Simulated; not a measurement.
# B2Ru: from a guess to a relaxed structure, part 2 of 3

Aim: relax a trial structure of B2Ru and see where it ends.

DFT PBE, scalar-relativistic, plane waves, PAW. The steps go on from the part before.

## 3. A loose first relaxation

Contents of input.yaml:

```yaml
crystal:
  lattice:
    - [3.1830068, 0.0, 0.0]
    - [-1.5915034, 2.75656475, 0.0]
    - [0.0, 0.0, 7.19831529]
  atoms:
    - { symbol: B, position: [0.33333333, 0.66666667, 0.17706793] }
    - { symbol: B, position: [0.33333333, 0.66666667, 0.82293207] }
    - { symbol: B, position: [0.66666667, 0.33333333, 0.82293207] }
    - { symbol: B, position: [0.66666667, 0.33333333, 0.17706793] }
    - { symbol: Ru, position: [0.0, 0.0, 0.79513774] }
    - { symbol: Ru, position: [0.0, 0.0, 0.20486226] }
basis:
  ecutwfc: 420
kpoints:
  mp_grid: { grid: [6, 6, 4] }
hamiltonian:
  xc: pbe
scf:
  occupations: { method: gaussian, width: 0.1 }
  lower_state_search: "off"
output:
  forces: true
  stress: true
  eigenvalues: true
relax:
  adjacent_minimum: "off"
  f_tol: 0.04
  max_steps: 70
  cell: { stress_tol: 0.4 }
```

Started as:

```bash
> dft run input.yaml --threads 1 --pin off --max-ram 2560MiB --backend cpu --events-out ev --progress --plain --runs-dir out
```

The log of the run:

```text
Warning: RAYON_NUM_THREADS=1 ignored (pool sized by the plan → 1); use --threads N
Engine: dft, x86_64-unknown-linux-gnu
Pseudopotentials: kind: paw
Pseudopotential: B, paw, valence charge 3, recommended cutoff 420 eV (normal), B.paw
Pseudopotential: Ru, paw, valence charge 16, recommended cutoff 420 eV (normal), Ru.paw
Functional definition: PBE
  parameter kappa = 0.804
  parameter beta = 0.06672455060314922
  exchange = pbe_x(kappa = kappa, mu = beta*pi^2/3)
  correlation = pbe_c(beta = beta)
Crystal: 6 atoms, lattice volume = 63.159 Å³
Basis set: ecut = 420 eV, 1225 PW (Γ), exchange–correlation on 48×48×100 points (8 copies of the dense FFT grid, shifted against one another)
Bands: 28, of which v1, the nominal top of the filled ones, is band 22 counted from 1 (21 counted from 0)
Symmetry: 24 space group operations
Space group: P6/mmm (ITA 191), of the structure as read, at distance tolerance 4.0e-5 Å
k-points: 21 of 144
Non-local potential: B, projectors of the file, l = 0: 2, l = 1: 2, l = 2: 1
Non-local potential: Ru, projectors of the file, l = 0: 3, l = 1: 2, l = 2: 2, l = 3: 1
PAW form: soft (Blöchl's): semilocal exchange-correlation on the pseudo side does not see the compensation charge
PAW one-centre angular grid: B, 110 points (default); XC on 64 Gauss nodes
PAW one-centre angular grid: Ru, 590 points (default); XC on 64 Gauss nodes
Initial density: superposition of atomic densities (neutral atoms: chi_scale 0, normalization atom), corrected by the library's trained network
Initial wavefunctions: pseudopotential atomic-orbital guess
Functional: x = pbe(κ = 0.804, μ = 0.2195149727645171), c = pbe(β = 0.06672455060314922)
SCF iter   1: F=—  HF=-12369.688184 eV  |F-HF|=—  |Δ(HF+E_count)|=         —  Δρ=1.73e-2  dr2=1.18e-1  ethr=1.77e-3  ⟨swp⟩=6.3  Hψ=2627  notcnv=0
preconditioner: auto → LDOS  [metal: Δε(μ)=0.133 eV  Ē_g=8.929 eV  σ=0.100 eV  W_gap=0.49  n_scr=22 (ndim 8)  ℏωp=24.7 eV  f_vac=0.122  D(μ)=1.42/eV (n_scr^D=4)  β→1.0]
SCF iter   2: F=—  HF=-12369.688998 eV  |F-HF|=—  |Δ(HF+E_count)|=   8.14e-4  Δρ=1.22e-2  dr2=8.88e-2  ethr=2.67e-4  ⟨swp⟩=2.0  Hψ=1323  notcnv=0  defer=21
SCF iter   3: F=—  HF=-12369.665018 eV  |F-HF|=—  |Δ(HF+E_count)|=   2.40e-2  Δρ=1.11e-3  dr2=2.79e-3  ethr=2.02e-4  ⟨swp⟩=2.2  Hψ=987  notcnv=0  defer=21
SCF iter   4: F=—  HF=-12369.665170 eV  |F-HF|=—  |Δ(HF+E_count)|=   1.53e-4  Δρ=1.18e-3  dr2=1.64e-3  ethr=6.35e-6  ⟨swp⟩=2.8  Hψ=1178  notcnv=0  defer=21
SCF iter   5: F=—  HF=-12369.664870 eV  |F-HF|=—  |Δ(HF+E_count)|=   3.00e-4  Δρ=2.21e-4  dr2=3.50e-5  ethr=3.73e-6  ⟨swp⟩=2.0  Hψ=802  notcnv=0  defer=21
SCF iter   6: F=—  HF=-12369.664877 eV  |F-HF|=—  |Δ(HF+E_count)|=   7.12e-6  Δρ=7.88e-5  dr2=4.61e-6  ethr=7.95e-8  ⟨swp⟩=2.0  Hψ=860  notcnv=0  defer=16
SCF iter   7: F=—  HF=-12369.664878 eV  |F-HF|=—  |Δ(HF+E_count)|=   1.26e-6  Δρ=2.74e-5  dr2=1.99e-7  ethr=1.05e-8  ⟨swp⟩=2.2  Hψ=903  notcnv=0  defer=16
SCF iter   8: F=-12369.664878 eV  HF=-12369.664878 eV  |F-HF|=1.03e-8  |Δ(HF+E_count)|=   6.31e-8  Δρ=4.55e-6  dr2=6.97e-9  ethr=2.27e-10  ⟨swp⟩=9.1  Hψ=2762  notcnv=0
SCF 1 converged in 8 iterations: F = -12369.664878 eV  dr2 = 6.97e-9
relax step   1: F+E_penalty+E_count = -12369.66487823 eV  Δ(F+E_penalty+E_count) = +0.000e0 eV  max|allowed force component| = 3.240e0 eV/Å  Δτ_max = 0.0000 Å  P = +102.648 GPa  Ω = 63.159 Å³  (8 SCF iters, dr2 threshold 1.00e-7 eV, accepted)
Crystal: 6 atoms, lattice volume = 69.935 Å³
Basis set: ecut = 420 eV, 1405 PW (Γ), exchange–correlation on 48×48×100 points (8 copies of the dense FFT grid, shifted against one another)
Initial density: handed on by an earlier stage of this run
Initial wavefunctions: those handed on with the density
iter 1 solved again at ethr=2.38e-3 eV; its pass at ethr=3.10e-3 eV (dr2=1.05e0 eV) is discarded
SCF iter   1: F=—  HF=-12374.260189 eV  |F-HF|=—  |Δ(HF+E_count)|=         —  Δρ=2.79e-2  dr2=1.06e0  ethr=2.38e-3  ⟨swp⟩=1.0  Hψ=3446  notcnv=0
preconditioner: auto → LDOS  [metal: Δε(μ)=0.086 eV  Ē_g=7.948 eV  σ=0.100 eV  W_gap=0.46  n_scr=22 (ndim 8)  ℏωp=23.5 eV  f_vac=0.140  D(μ)=2.74/eV (n_scr^D=24)  β→1.0]
SCF iter   2: F=—  HF=-12374.067172 eV  |F-HF|=—  |Δ(HF+E_count)|=   1.93e-1  Δρ=1.84e-2  dr2=2.32e-1  ethr=2.38e-3  ⟨swp⟩=2.4  Hψ=1024  notcnv=0
SCF iter   3: F=—  HF=-12374.032141 eV  |F-HF|=—  |Δ(HF+E_count)|=   3.50e-2  Δρ=5.75e-3  dr2=4.79e-2  ethr=5.26e-4  ⟨swp⟩=2.0  Hψ=1077  notcnv=0  defer=22
SCF iter   4: F=—  HF=-12374.021422 eV  |F-HF|=—  |Δ(HF+E_count)|=   1.07e-2  Δρ=1.61e-3  dr2=2.54e-3  ethr=1.09e-4  ⟨swp⟩=2.0  Hψ=943  notcnv=0  defer=22
SCF iter   5: F=—  HF=-12374.021101 eV  |F-HF|=—  |Δ(HF+E_count)|=   3.21e-4  Δρ=3.49e-4  dr2=5.70e-5  ethr=5.77e-6  ⟨swp⟩=2.0  Hψ=842  notcnv=0  defer=22
SCF iter   6: F=—  HF=-12374.021111 eV  |F-HF|=—  |Δ(HF+E_count)|=   1.06e-5  Δρ=1.72e-4  dr2=2.30e-5  ethr=1.30e-7  ⟨swp⟩=2.7  Hψ=1134  notcnv=0  defer=21
SCF iter   7: F=-12374.021109 eV  HF=-12374.021109 eV  |F-HF|=3.42e-7  |Δ(HF+E_count)|=   2.38e-6  Δρ=2.75e-5  dr2=3.74e-7  ethr=1.36e-9  ⟨swp⟩=8.4  Hψ=3299  notcnv=0
SCF 2 converged in 7 iterations: F = -12374.021109 eV  dr2 = 3.74e-7
relax step   2: F+E_penalty+E_count = -12374.02110912 eV  Δ(F+E_penalty+E_count) = -4.356e0 eV  max|allowed force component| = 1.188e0 eV/Å  Δτ_max = 0.0302 Å  P = +47.649 GPa  Ω = 69.935 Å³  energy of the carried Pulay correction = -8.907e-3 eV  (7 SCF iters, dr2 threshold 6.00e-7 eV, accepted)
Crystal: 6 atoms, lattice volume = 77.210 Å³
Basis set: ecut = 420 eV, 1507 PW (Γ), exchange–correlation on 48×48×100 points (8 copies of the dense FFT grid, shifted against one another)
iter 1 solved again at ethr=1.56e-3 eV; its pass at ethr=3.10e-3 eV (dr2=6.88e-1 eV) is discarded
SCF iter   1: F=—  HF=-12375.987800 eV  |F-HF|=—  |Δ(HF+E_count)|=         —  Δρ=2.31e-2  dr2=7.01e-1  ethr=1.56e-3  ⟨swp⟩=1.0  Hψ=3397  notcnv=0
preconditioner: auto → LDOS  [insulator: Δε(μ)=0.110 eV  Ē_g=7.169 eV  σ=0.100 eV  W_gap=0.56  n_scr=22 (ndim 8)  ℏωp=22.4 eV  f_vac=0.151  D(μ)=0.68/eV (n_scr^D=2)  ε∞_Penn≈10.7  β→1.0]
SCF iter   2: F=—  HF=-12376.212677 eV  |F-HF|=—  |Δ(HF+E_count)|=   2.25e-1  Δρ=4.34e-2  dr2=2.21e0  ethr=1.56e-3  ⟨swp⟩=3.6  Hψ=1385  notcnv=0  defer=1  recentre
SCF iter   3: F=—  HF=-12375.821893 eV  |F-HF|=—  |Δ(HF+E_count)|=   3.91e-1  Δρ=7.80e-3  dr2=7.61e-2  ethr=1.56e-3  ⟨swp⟩=2.2  Hψ=1160  notcnv=0  defer=20
SCF iter   4: F=—  HF=-12375.807177 eV  |F-HF|=—  |Δ(HF+E_count)|=   1.47e-2  Δρ=8.86e-4  dr2=1.08e-3  ethr=1.73e-4  ⟨swp⟩=2.0  Hψ=917  notcnv=0  defer=20
SCF iter   5: F=—  HF=-12375.807131 eV  |F-HF|=—  |Δ(HF+E_count)|=   4.56e-5  Δρ=4.36e-4  dr2=2.96e-4  ethr=2.46e-6  ⟨swp⟩=2.0  Hψ=916  notcnv=0  defer=20
SCF iter   6: F=—  HF=-12375.807103 eV  |F-HF|=—  |Δ(HF+E_count)|=   2.78e-5  Δρ=1.46e-4  dr2=1.05e-5  ethr=6.73e-7  ⟨swp⟩=2.0  Hψ=813  notcnv=0  defer=20
SCF iter   7: F=—  HF=-12375.807111 eV  |F-HF|=—  |Δ(HF+E_count)|=   7.94e-6  Δρ=2.98e-5  dr2=6.55e-7  ethr=2.39e-8  ⟨swp⟩=2.0  Hψ=914  notcnv=0  defer=20
SCF iter   8: F=-12375.807112 eV  HF=-12375.807112 eV  |F-HF|=4.69e-9  |Δ(HF+E_count)|=   4.55e-7  Δρ=4.13e-6  dr2=1.05e-8  ethr=1.36e-9  ⟨swp⟩=9.2  Hψ=2717  notcnv=0
SCF 3 converged in 8 iterations: F = -12375.807112 eV  dr2 = 1.05e-8
relax step   3: F+E_penalty+E_count = -12375.80711158 eV  Δ(F+E_penalty+E_count) = -1.786e0 eV  max|allowed force component| = 1.142e-1 eV/Å  Δτ_max = 0.0294 Å  P = +13.438 GPa  Ω = 77.210 Å³  energy of the carried Pulay correction = -1.752e-2 eV  (8 SCF iters, dr2 threshold 6.00e-7 eV, accepted)
[... from here on, the SCF cycles and remarks between the steps are left out ...]
relax step   4: F+E_penalty+E_count = -12375.92525637 eV  Δ(F+E_penalty+E_count) = -1.181e-1 eV  max|allowed force component| = 3.473e-1 eV/Å  Δτ_max = 0.1103 Å  P = +3.825 GPa  Ω = 80.706 Å³  energy of the carried Pulay correction = -2.135e-2 eV  (7 SCF iters, dr2 threshold 6.00e-7 eV, accepted)
relax step   5: F+E_penalty+E_count = -12375.98971182 eV  Δ(F+E_penalty+E_count) = -6.446e-2 eV  max|allowed force component| = 7.974e-1 eV/Å  Δτ_max = 0.1087 Å  P = +0.278 GPa  Ω = 80.994 Å³  energy of the carried Pulay correction = -2.166e-2 eV  (6 SCF iters, dr2 threshold 6.00e-7 eV, accepted)
relax step   6: F+E_penalty+E_count = -12376.03853495 eV  Δ(F+E_penalty+E_count) = -4.882e-2 eV  max|allowed force component| = 5.301e-1 eV/Å  Δτ_max = 0.0673 Å  P = -0.053 GPa  Ω = 78.308 Å³  energy of the carried Pulay correction = -1.874e-2 eV  (7 SCF iters, dr2 threshold 6.00e-7 eV, accepted)
relax step   7: F+E_penalty+E_count = -12376.14711455 eV  Δ(F+E_penalty+E_count) = -1.086e-1 eV  max|allowed force component| = 6.367e-1 eV/Å  Δτ_max = 0.1013 Å  P = -0.097 GPa  Ω = 74.159 Å³  energy of the carried Pulay correction = -1.402e-2 eV  (8 SCF iters, dr2 threshold 6.00e-7 eV, accepted)
relax step   8: F+E_penalty+E_count = -12376.34173769 eV  Δ(F+E_penalty+E_count) = -1.946e-1 eV  max|allowed force component| = 9.712e-1 eV/Å  Δτ_max = 0.0929 Å  P = -0.034 GPa  Ω = 70.245 Å³  energy of the carried Pulay correction = -9.293e-3 eV  (7 SCF iters, dr2 threshold 6.00e-7 eV, accepted)
relax step   9: F+E_penalty+E_count = -12376.57140541 eV  Δ(F+E_penalty+E_count) = -2.297e-1 eV  max|allowed force component| = 1.205e0 eV/Å  Δτ_max = 0.1080 Å  P = +1.014 GPa  Ω = 66.292 Å³  energy of the carried Pulay correction = -4.234e-3 eV  (7 SCF iters, dr2 threshold 6.00e-7 eV, accepted)
relax step  10: F+E_penalty+E_count = -12376.79904255 eV  Δ(F+E_penalty+E_count) = -2.276e-1 eV  max|allowed force component| = 2.926e-1 eV/Å  Δτ_max = 0.1944 Å  P = +3.288 GPa  Ω = 63.188 Å³  energy of the carried Pulay correction = -3.940e-5 eV  (7 SCF iters, dr2 threshold 6.00e-7 eV, accepted)
relax step  11: F+E_penalty+E_count = -12376.87541987 eV  Δ(F+E_penalty+E_count) = -7.638e-2 eV  max|allowed force component| = 4.763e-1 eV/Å  Δτ_max = 0.0580 Å  P = -5.589 GPa  Ω = 67.166 Å³  energy of the carried Pulay correction = -5.379e-3 eV  (7 SCF iters, dr2 threshold 6.00e-7 eV, accepted)
relax step  12: F+E_penalty+E_count = -12377.32298409 eV  Δ(F+E_penalty+E_count) = -4.476e-1 eV  max|allowed force component| = 5.239e-1 eV/Å  Δτ_max = 0.1539 Å  P = -12.523 GPa  Ω = 70.118 Å³  energy of the carried Pulay correction = -9.136e-3 eV  (6 SCF iters, dr2 threshold 6.00e-7 eV, accepted)
relax step  13: F+E_penalty+E_count = -12377.83556731 eV  Δ(F+E_penalty+E_count) = -5.126e-1 eV  max|allowed force component| = 3.687e-1 eV/Å  Δτ_max = 0.0964 Å  P = -15.495 GPa  Ω = 71.803 Å³  energy of the carried Pulay correction = -1.121e-2 eV  (7 SCF iters, dr2 threshold 6.00e-7 eV, accepted)
relax step  14: F+E_penalty+E_count = -12378.68968410 eV  Δ(F+E_penalty+E_count) = -8.541e-1 eV  max|allowed force component| = 2.069e0 eV/Å  Δτ_max = 0.1012 Å  P = -14.369 GPa  Ω = 70.070 Å³  energy of the carried Pulay correction = -9.076e-3 eV  (7 SCF iters, dr2 threshold 6.00e-7 eV, accepted)
relax step  15: F+E_penalty+E_count = -12379.18248544 eV  Δ(F+E_penalty+E_count) = -4.928e-1 eV  max|allowed force component| = 1.892e0 eV/Å  Δτ_max = 0.1279 Å  P = +1.723 GPa  Ω = 66.638 Å³  energy of the carried Pulay correction = -4.689e-3 eV  (7 SCF iters, dr2 threshold 6.00e-7 eV, accepted)
relax step  16: F+E_penalty+E_count = -12379.41883233 eV  Δ(F+E_penalty+E_count) = -2.363e-1 eV  max|allowed force component| = 7.723e-1 eV/Å  Δτ_max = 0.0878 Å  P = +2.741 GPa  Ω = 63.130 Å³  energy of the carried Pulay correction = +3.987e-5 eV  (6 SCF iters, dr2 threshold 6.00e-7 eV, accepted)
relax step  17: F+E_penalty+E_count = -12380.04628061 eV  Δ(F+E_penalty+E_count) = -6.274e-1 eV  max|allowed force component| = 1.864e0 eV/Å  Δτ_max = 0.1927 Å  P = +11.584 GPa  Ω = 57.622 Å³  energy of the carried Pulay correction = +8.021e-3 eV  (7 SCF iters, dr2 threshold 6.00e-7 eV, accepted)
relax step  18: F+E_penalty+E_count = -12380.49939758 eV  Δ(F+E_penalty+E_count) = -4.531e-1 eV  max|allowed force component| = 1.017e0 eV/Å  Δτ_max = 0.1978 Å  P = +1.707 GPa  Ω = 56.903 Å³  energy of the carried Pulay correction = +9.117e-3 eV  (8 SCF iters, dr2 threshold 6.00e-7 eV, accepted)
relax step  19: F+E_penalty+E_count = -12380.02968317 eV  Δ(F+E_penalty+E_count) = +4.697e-1 eV  max|allowed force component| = 1.450e0 eV/Å  Δτ_max = 0.1197 Å  P = -20.440 GPa  Ω = 64.118 Å³  energy of the carried Pulay correction = -1.318e-3 eV  (8 SCF iters, dr2 threshold 6.00e-7 eV, rejected (line search))
relax step  20: F+E_penalty+E_count = -12380.58750143 eV  Δ(F+E_penalty+E_count) = -8.810e-2 eV  max|allowed force component| = 2.961e-1 eV/Å  Δτ_max = 0.0716 Å  P = -1.228 GPa  Ω = 58.428 Å³  energy of the carried Pulay correction = +6.808e-3 eV  (9 SCF iters, accepted)
relax step  21: F+E_penalty+E_count = -12380.60554722 eV  Δ(F+E_penalty+E_count) = -1.805e-2 eV  max|allowed force component| = 1.174e-1 eV/Å  Δτ_max = 0.0157 Å  P = +0.019 GPa  Ω = 58.019 Å³  energy of the carried Pulay correction = +7.422e-3 eV  (7 SCF iters, dr2 threshold 6.00e-7 eV, accepted)
relax step  22: F+E_penalty+E_count = -12380.60980662 eV  Δ(F+E_penalty+E_count) = -4.259e-3 eV  max|allowed force component| = 1.992e-2 eV/Å  Δτ_max = 0.0078 Å  P = +0.078 GPa  Ω = 57.912 Å³  energy of the carried Pulay correction = +7.582e-3 eV  (6 SCF iters, dr2 threshold 6.00e-7 eV, accepted)
Basis set: ecut = 420 eV, 1115 PW (Γ), exchange–correlation on 48×48×96 points (8 copies of the dense FFT grid, shifted against one another)
Initial wavefunctions: pseudopotential atomic-orbital guess (no wavefunctions were taken with the density)
iter 1 solved again at ethr=3.03e-7 eV; its pass at ethr=3.10e-3 eV (dr2=1.34e-4 eV) is discarded
SCF iter   1: F=—  HF=-12380.604787 eV  |F-HF|=—  |Δ(HF+E_count)|=         —  Δρ=2.71e-4  dr2=7.28e-6  ethr=3.03e-7  ⟨swp⟩=3.5  Hψ=3917  notcnv=0
preconditioner: auto → Kerker (q_TF=auto, 2.606 Å⁻¹)  [metal: Δε(μ)=0.040 eV  Ē_g=7.873 eV  σ=0.100 eV  W_gap=0.22  n_scr=22 (ndim 8)  ℏωp=25.8 eV  f_vac=0.000  D(μ)=2.99/eV (n_scr^D=36)]
SCF iter   2: F=—  HF=-12380.604816 eV  |F-HF|=—  |Δ(HF+E_count)|=   2.97e-5  Δρ=1.42e-4  dr2=1.63e-6  ethr=1.65e-8  ⟨swp⟩=2.5  Hψ=1037  notcnv=0
SCF iter   3: F=—  HF=-12380.604815 eV  |F-HF|=—  |Δ(HF+E_count)|=   1.45e-6  Δρ=1.40e-5  dr2=3.43e-8  ethr=3.70e-9  ⟨swp⟩=2.5  Hψ=1045  notcnv=0
iter 4 did not close the SCF: its close was put off for the readings that it lacked (scf_convergence_deferred on its scf_iter line)
SCF iter   4: F=-12380.604815 eV  HF=-12380.604815 eV  |F-HF|=1.06e-10  |Δ(HF+E_count)|=   2.53e-8  Δρ=1.35e-6  dr2=7.17e-10  ethr=7.80e-11  ⟨swp⟩=2.3  Hψ=886  notcnv=0
iter 5 did not close the SCF: its close was put off for the readings that it lacked (scf_convergence_deferred on its scf_iter line)
SCF iter   5: F=-12380.604815 eV  HF=-12380.604815 eV  |F-HF|=5.46e-11  |Δ(HF+E_count)|=  8.73e-11  Δρ=4.21e-7  dr2=1.71e-10  ethr=1.63e-12  ⟨swp⟩=2.0  Hψ=865  notcnv=0
SCF iter   6: F=-12380.604815 eV  HF=-12380.604815 eV  |F-HF|=2.36e-11  |Δ(HF+E_count)|=  3.64e-12  Δρ=1.22e-7  dr2=2.20e-11  ethr=1.00e-12  ⟨swp⟩=2.3  Hψ=1789  notcnv=0
SCF 23 converged in 6 iterations: F = -12380.604815 eV  dr2 = 2.20e-11
relax step  23: F+E_penalty+E_count = -12380.60481503 eV  Δ(F+E_penalty+E_count) = +4.992e-3 eV  max|allowed force component| = 2.053e-2 eV/Å  Δτ_max = 0.0000 Å  P = -0.018 GPa  Ω = 57.912 Å³  stress off target by 1.08e-1 GPa  SCF on the basis re-selected at this cell (its energy is not comparable with the rows above)  (6 SCF iters)
basis re-selected at this cell: Δ(F+E_penalty+E_count) = +4.992e-3 eV, ΔP = -0.096 GPa vs the last step (what re-selecting the basis moved, of the pressure what is left beyond the Pulay correction that the steps carried, after the strain that the cell walked since its last selection, with what the two solves' SCF thresholds leave and, on support functions, any second-order correction that the steps lacked; it is no measure of the basis error at this ecutwfc). The dense FFT grid was sized anew with the basis: this SCF ran on 24×24×48 points, the steps before it on 24×24×50, so part of this shift can come from that change (see relax.cell in the input reference). This SCF's stress stands 1.08e-1 GPa from its target on what of the cell is left free (relax.cell.stress_tol is 4.00e-1 GPa) and its largest allowed force component is 2.05e-2 eV/Å (relax.f_tol is 4.00e-2 eV/Å): within both
SCF converged after 6 iterations
Free energy (F): -12380.604815 eV
Harris-Foulkes:  -12380.604815 eV  (|F-HF|=2.36e-11)
Internal energy: -12380.589854 eV  (E = F + TS)
E sigma→0 (E₀):  -12380.597335 eV
Entropy (-TS):   -0.014961 eV (-2.493 meV/atom)
Fermi energy:    15.841960 eV
--- Per-component energies (eV) ---
  E_band       = -249.632533
  E_kinetic    = 1227.842829
  E_local      = -3694.466519  (includes V_loc(G=0)·N_el)
  E_nonlocal   = 734.648618
  E_hartree    = 1284.987431
  E_xc         = -510.315016
  E_vxc        = -631.961594  (∫ρ·V_xc dr)
  E_paw        = -7237.115652  (= ΣΔE_a)
  E_vpaw       = -455.670396  (= ΣTr[D̂ρ^β])
  E_aug_tail   = -0.000396  (compensation charges beyond the density's cutoff)
  E_ewald      = -4186.171151
  E_smearing   = -0.014961  (= −TS)
  E_closure    = 0.000000  (closes the sum)
  Σ components = -12380.604815   (vs F -12380.604815, Δ=0.00e0)
--- Forces (eV/Å), atoms counted from 1 ---
  atom   1  B     -0.00000000     0.00000000    -0.02052976
  atom   2  B     -0.00000000     0.00000000     0.02052976
  atom   3  B      0.00000000    -0.00000000     0.02052976
  atom   4  B      0.00000000    -0.00000000    -0.02052976
  atom   5  Ru    -0.00000000    -0.00000000    -0.01907597
  atom   6  Ru     0.00000000     0.00000000     0.01907597
  max |Σ_I F_I| component: 7.40e-17 eV/Å
--- Stress (GPa, compression-positive) ---
       -0.081438      -0.000000      -0.000000
        0.000000      -0.081438       0.000000
       -0.000000       0.000000       0.108218
  P = ⅓ Tr σ = -0.0182 GPa (-0.182 kbar)
--- Band table (eV; the first three rows and the last of 21) ---
  k-point 0: bands = ["-57.0843", "-57.0450", "-27.3521", "-27.0085", "-26.9951", "-26.9951", "-26.9624", "-26.9624", "1.1683", "4.5316", "7.7245", "11.0730", "11.0730", "11.8233", "11.8233", "12.2064", "12.5780", "13.2264", "13.2264", "14.2579", "14.2579", "15.4112", "16.2921", "16.2921", "18.6435", "18.6435", "19.1729", "21.5167"]
  k-point 1: bands = ["-57.0843", "-57.0450", "-27.3515", "-27.0092", "-26.9950", "-26.9950", "-26.9624", "-26.9624", "1.1953", "4.4235", "7.9088", "11.1151", "11.1151", "11.7308", "11.7583", "11.7583", "12.9431", "13.3070", "13.3070", "14.1392", "14.1392", "15.3920", "16.3909", "16.3909", "18.5493", "18.5493", "19.1731", "21.8280"]
  k-point 2: bands = ["-57.0843", "-57.0450", "-27.3508", "-27.0099", "-26.9950", "-26.9950", "-26.9624", "-26.9624", "1.2233", "4.3209", "8.0999", "11.1667", "11.1667", "11.4187", "11.6845", "11.6845", "13.1361", "13.4170", "13.4170", "13.9921", "13.9921", "15.3658", "16.4975", "16.4975", "18.4471", "18.4471", "19.1736", "21.8315"]
  k-point 20: bands = ["-57.0604", "-57.0216", "-27.3107", "-27.1545", "-27.1545", "-27.1177", "-27.1177", "-26.9756", "5.3359", "5.3359", "7.5860", "7.5860", "8.0750", "10.4633", "11.7189", "11.7189", "12.3158", "12.3158", "13.9523", "14.3195", "14.3195", "15.8219", "16.6546", "16.6546", "19.3701", "19.3701", "21.0084", "22.4433"]
--- Relaxed structure (22 steps of the walk, 21 accepted, 1 SCFs on fresh bases) ---
  F+E_penalty+E_count = -12380.60481503 eV   max|allowed force component| = 2.053e-2 eV/Å   (the final SCF, on the basis selected at the relaxed cell)
  cell:  # Å, volume = 57.9122 Å³
    - [3.081437169880725, -2.501415716404024e-34, 3.153483720067941e-18]
    - [-1.5407185849403624, 2.6686028692823327, -1.5767418600339692e-18]
    - [7.131549350040293e-18, 6.0340359923781816e-33, 7.042601551649966]
  atoms:
    - { symbol: B, position: [0.33333333333333337, 0.6666666666666667, 0.13371446723695254] }
    - { symbol: B, position: [0.33333333333333337, 0.6666666666666667, 0.8662855327630474] }
    - { symbol: B, position: [0.6666666666666665, 0.33333333333333337, 0.8662855327630474] }
    - { symbol: B, position: [0.6666666666666665, 0.33333333333333337, 0.13371446723695254] }
    - { symbol: Ru, position: [4.5749798061200865e-18, 5.890178851980843e-34, 0.6858083554224035] }
    - { symbol: Ru, position: [-4.5749798061200865e-18, -6.918776806363004e-34, 0.31419164457759663] }
```

Wall time 1.9 min (1 thread of Intel Xeon at 2.50GHz (Skylake/Cascade Lake), shared host); peak memory 0.38 GiB.

Step by step:

| step | E - E(step 1) (eV/cell) | largest force component (eV/Å) | pressure (GPa) | volume (Å³) |
| --- | --- | --- | --- | --- |
| 1 | 0.0000 | 3.2402 | 102.65 | 63.16 |
| 2 | -4.3562 | 1.1880 | 47.65 | 69.94 |
| 3 | -6.1422 | 0.1142 | 13.44 | 77.21 |
| 4 | -6.2604 | 0.3473 | 3.83 | 80.71 |
| 5 | -6.3248 | 0.7974 | 0.28 | 80.99 |
| 6 | -6.3737 | 0.5301 | -0.05 | 78.31 |
| 7 | -6.4822 | 0.6367 | -0.10 | 74.16 |
| 8 | -6.6769 | 0.9712 | -0.03 | 70.25 |
| 9 | -6.9065 | 1.2049 | 1.01 | 66.29 |
| 10 | -7.1342 | 0.2926 | 3.29 | 63.19 |
| 11 | -7.2105 | 0.4763 | -5.59 | 67.17 |
| 12 | -7.6581 | 0.5239 | -12.52 | 70.12 |
| 13 | -8.1707 | 0.3687 | -15.50 | 71.80 |
| 14 | -9.0248 | 2.0687 | -14.37 | 70.07 |
| 15 | -9.5176 | 1.8923 | 1.72 | 66.64 |
| 16 | -9.7540 | 0.7723 | 2.74 | 63.13 |
| 17 | -10.3814 | 1.8638 | 11.58 | 57.62 |
| 18 | -10.8345 | 1.0166 | 1.71 | 56.90 |
| 19 | -10.3648 | 1.4504 | -20.44 | 64.12 |
| 20 | -10.9226 | 0.2961 | -1.23 | 58.43 |
| 21 | -10.9407 | 0.1174 | 0.02 | 58.02 |
| 22 | -10.9449 | 0.0199 | 0.08 | 57.91 |
| 23 | -10.9399 | 0.0205 | -0.02 | 57.91 |

Step 1 is the start. Step 23 repeats the geometry before it on a plane-wave basis chosen anew for that cell, so its energy need not be comparable with the rows above. Step 19 was tried and not accepted.

|  | before | after | change |
| --- | --- | --- | --- |
| a (Å) | 3.183 | 3.081 | -3.2 % |
| b (Å) | 3.183 | 3.081 | -3.2 % |
| c (Å) | 7.198 | 7.043 | -2.2 % |
| volume (Å³/atom) | 10.53 | 9.65 | -8.3 % |
| shortest distance (Å) | 1.838 | 1.779 | -3.2 % |
| space group (0.01 Å) | P6/mmm | P6/mmm | same |

The run keeps the 24 symmetry operations of the start, so it could not have lowered the symmetry.

(Part 2 of 3 ends here.)
